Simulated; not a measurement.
# ZrB2: one candidate structure, part 2 of 2

Where does ZrB2 go from the start given, cadmium iodide type (P-3m1, No. 164)?

DFT r2SCAN, scalar-relativistic, plane waves, PAW.

## 4. Coarse relaxation

File input.yaml:

```yaml
crystal:
  lattice:
    - [3.1663506851, 0.0, 0.0]
    - [-1.5831753426, 2.7421401306, 0.0]
    - [0.0, 0.0, 3.5554895711]
  atoms:
    - { symbol: Zr, position: [0.0, 0.0, 0.0] }
    - { symbol: B, position: [0.3333333333, 0.6666666667, 0.5] }
    - { symbol: B, position: [0.6666666667, 0.3333333333, 0.5] }
basis:
  ecutwfc: 500
kpoints:
  mp_grid: { grid: [6, 6, 6] }
hamiltonian:
  xc: r2scan
scf:
  occupations: { method: gaussian, width: 0.1 }
  lower_state_search: "off"
output:
  forces: true
  stress: true
  eigenvalues: true
relax:
  adjacent_minimum: "off"
  f_tol: 0.04
  max_steps: 70
  cell: { stress_tol: 0.4 }
```

Launch:

```sh
dft run input.yaml --threads 1 --pin off --max-ram 2560MiB --backend cpu --events-out ev --progress --plain --runs-dir out
```

The program printed, shortened:

```text
Warning: RAYON_NUM_THREADS=1 ignored (pool sized by the plan → 1); use --threads N
[...]
Pseudopotentials: kind: paw
Pseudopotential: Zr, paw, valence charge 12, recommended cutoff 500 eV (meta_gga), Zr.paw
Pseudopotential: B, paw, valence charge 3, recommended cutoff 500 eV (meta_gga), B.paw
Functional definition: r2SCAN
[...]
Crystal: 3 atoms, lattice volume = 30.871 Å³
Basis set: ecut = 500 eV, 781 PW (Γ), exchange–correlation on 96×96×108 points (64 copies of the dense FFT grid, shifted against one another)
Bands: 13, of which v1, the nominal top of the filled ones, is band 9 counted from 1 (8 counted from 0)
Symmetry: 24 space group operations
Space group: P6/mmm (ITA 191), of the structure as read, at distance tolerance 3.1e-5 Å
k-points: 28 of 216
[...]
       -0.000000       0.120996       0.000000
        0.000000       0.000000       0.071578
  P = ⅓ Tr σ = 0.1045 GPa (1.045 kbar)
--- Band table (eV; the first three rows and the last of 28) ---
  k-point 0: bands = ["-34.5640", "-12.0713", "-11.4772", "-11.4772", "2.2231", "13.0823", "13.0823", "13.1832", "13.2340", "19.4388", "19.4388", "20.2602", "20.2602"]
[...]
--- Relaxed structure (3 steps of the walk, 3 accepted, 1 SCFs on fresh bases) ---
  F+E_penalty+E_count = -4511.27933603 eV   max|allowed force component| = 1.357e-16 eV/Å   (the final SCF, on the basis selected at the relaxed cell)
  cell:  # Å, volume = 30.8618 Å³
    - [3.1724841630575735, 2.892348149190579e-11, 1.9439427756584916e-34]
    - [-1.5862420815538352, 2.74745187829721, 4.3094846816431997e-35]
    - [2.1828498966094777e-34, 1.8190415805078981e-34, 3.540722688923513]
  atoms:
    - { symbol: Zr, position: [6.187042593313973e-35, 1.5607679100550704e-35, 4.5139820782153453e-36] }
    - { symbol: B, position: [0.3333333333333333, 0.6666666666666666, 0.5] }
    - { symbol: B, position: [0.6666666666666665, 0.3333333333333333, 0.5] }
```

Wall time 19 s (1 thread of an x86-64 CPU, shared host); peak memory 0.4 GiB.

The steps of the relaxation:

```csv
step,E - E(step 1) (eV/cell),largest force component (eV/Å),pressure (GPa),volume (Å³)
1,0.0000,0.0000,0.13,30.87
2,-0.0005,0.0000,0.53,30.80
3,-0.0008,0.0000,0.10,30.86
4,-0.0008,0.0000,0.10,30.86
```

Step 1 is the start. Step 4 repeats the geometry before it on a plane-wave basis chosen anew for that cell, so its energy need not be comparable with the rows above.

|  | before | after | change |
| --- | --- | --- | --- |
| a (Å) | 3.166 | 3.172 | +0.2 % |
| b (Å) | 3.166 | 3.172 | +0.2 % |
| c (Å) | 3.555 | 3.541 | -0.4 % |
| volume (Å³/atom) | 10.29 | 10.29 | 0.0 % |
| shortest distance (Å) | 1.828 | 1.832 | +0.2 % |
| space group (0.01 Å) | P6/mmm | P6/mmm | same |

The run keeps the 24 symmetry operations of the start, so it could not have lowered the symmetry.

## 5. Relaxing cell and atoms

File input.yaml:

```yaml
crystal:
  lattice:
    - [3.1724841631, 0.0, 0.0]
    - [-1.5862420815, 2.7474518783, 0.0]
    - [0.0, 0.0, 3.5407226889]
  atoms:
    - { symbol: Zr, position: [0.0, 0.0, 0.0] }
    - { symbol: B, position: [0.3333333333, 0.6666666667, 0.5] }
    - { symbol: B, position: [0.6666666667, 0.3333333333, 0.5] }
basis:
  ecutwfc: 500
kpoints:
  mp_grid: { grid: [18, 18, 14] }
hamiltonian:
  xc: r2scan
scf:
  occupations: { method: gaussian, width: 0.1 }
output:
  forces: true
  stress: true
  eigenvalues: true
relax:
  adjacent_minimum: "off"
  f_tol: 0.01
  max_steps: 80
  cell: { stress_tol: 0.05 }
```

Launch:

```sh
dft run input.yaml --threads 1 --pin off --max-ram 2560MiB --backend cpu --events-out ev --progress --plain --runs-dir out
```

The program printed, shortened:

```text
Warning: RAYON_NUM_THREADS=1 ignored (pool sized by the plan → 1); use --threads N
[...]
[... 4 set-up lines as earlier in the session ...]
[...]
Crystal: 3 atoms, lattice volume = 30.862 Å³
Basis set: ecut = 500 eV, 787 PW (Γ), exchange–correlation on 96×96×108 points (64 copies of the dense FFT grid, shifted against one another)
Bands: 13, of which v1, the nominal top of the filled ones, is band 9 counted from 1 (8 counted from 0)
[... 2 set-up lines as earlier in the session ...]
k-points: 296 of 4536
[...]
        0.000000      -0.004789      -0.000000
       -0.000000       0.000000      -0.001217
  P = ⅓ Tr σ = -0.0036 GPa (-0.036 kbar)
--- Band table (eV; the first three rows and the last of 296) ---
  k-point 0: bands = ["-34.5694", "-12.0648", "-11.4837", "-11.4837", "2.2245", "13.1141", "13.1141", "13.1756", "13.2053", "19.4475", "19.4475", "20.2254", "20.2254"]
[...]
--- Relaxed structure (4 steps of the walk, 4 accepted, 1 SCFs on fresh bases) ---
  F+E_penalty+E_count = -4511.33293648 eV   max|allowed force component| = 1.542e-16 eV/Å   (the final SCF, on the basis selected at the relaxed cell)
  cell:  # Å, volume = 30.8538 Å³
    - [3.1680035245662483, -2.8826745530261728e-11, 6.792691663469859e-20]
    - [-1.5840017622581595, 2.743571531567423, -3.396345831681334e-20]
    - [7.581137132694165e-20, 8.718626482333537e-34, 3.5498204955880164]
  atoms:
    - { symbol: Zr, position: [1.6057315029438167e-34, 2.2879459313873504e-35, 5.795634610449096e-70] }
    - { symbol: B, position: [0.33333333333333337, 0.6666666666666666, 0.5] }
    - { symbol: B, position: [0.6666666666666666, 0.3333333333333333, 0.5] }
```

It took 2.6 min on 1 thread of an x86-64 CPU, shared host; peak memory 0.54 GiB.

Step by step:

| step | energy from step 1 (eV/cell) | largest force component (eV/Å) | pressure (GPa) | volume (Å³) |
| --- | --- | --- | --- | --- |
| 1 | 0.0000 | 0.0000 | -0.13 | 30.86 |
| 2 | -0.0002 | 0.0000 | -0.33 | 30.90 |
| 3 | -0.0004 | 0.0000 | -0.08 | 30.86 |
| 4 | -0.0004 | 0.0000 | 0.00 | 30.85 |
| 5 | -0.0004 | 0.0000 | 0.00 | 30.85 |

Step 1 is the start. Step 5 repeats the geometry before it on a plane-wave basis chosen anew for that cell, so its energy need not be comparable with the rows above.

|  | before | after | change |
| --- | --- | --- | --- |
| a (Å) | 3.172 | 3.168 | -0.1 % |
| b (Å) | 3.172 | 3.168 | -0.1 % |
| c (Å) | 3.541 | 3.550 | +0.3 % |
| volume (Å³/atom) | 10.29 | 10.28 | 0.0 % |
| shortest distance (Å) | 1.832 | 1.829 | -0.1 % |
| space group (0.01 Å) | P6/mmm | P6/mmm | same |

The run keeps the 24 symmetry operations of the start, so it could not have lowered the symmetry.

## 6. Results

This closing draws on all 2 parts. Changes of volume or cell count from the first structure of part 1.

Formation energies count from the elements, computed with the same settings in runs not shown here.

```
                          quantity                                                                       value
                              cell  a = 3.168 Å, b = 3.168 Å, c = 3.550 Å, α = 90.00°, β = 90.00°, γ = 120.00°
                       space group                                                            P6/mmm (No. 191)
                            volume                                                               10.28 Å³/atom
                   gap on the mesh                                                                none (metal)
formation energy from the elements                                                              -1.067 eV/atom
```

The structure ended in another space group than at the start: P-3m1 to P6/mmm. With -1.07 eV/atom it lies under the elements, which doesn't yet make it stable against other compounds of them.
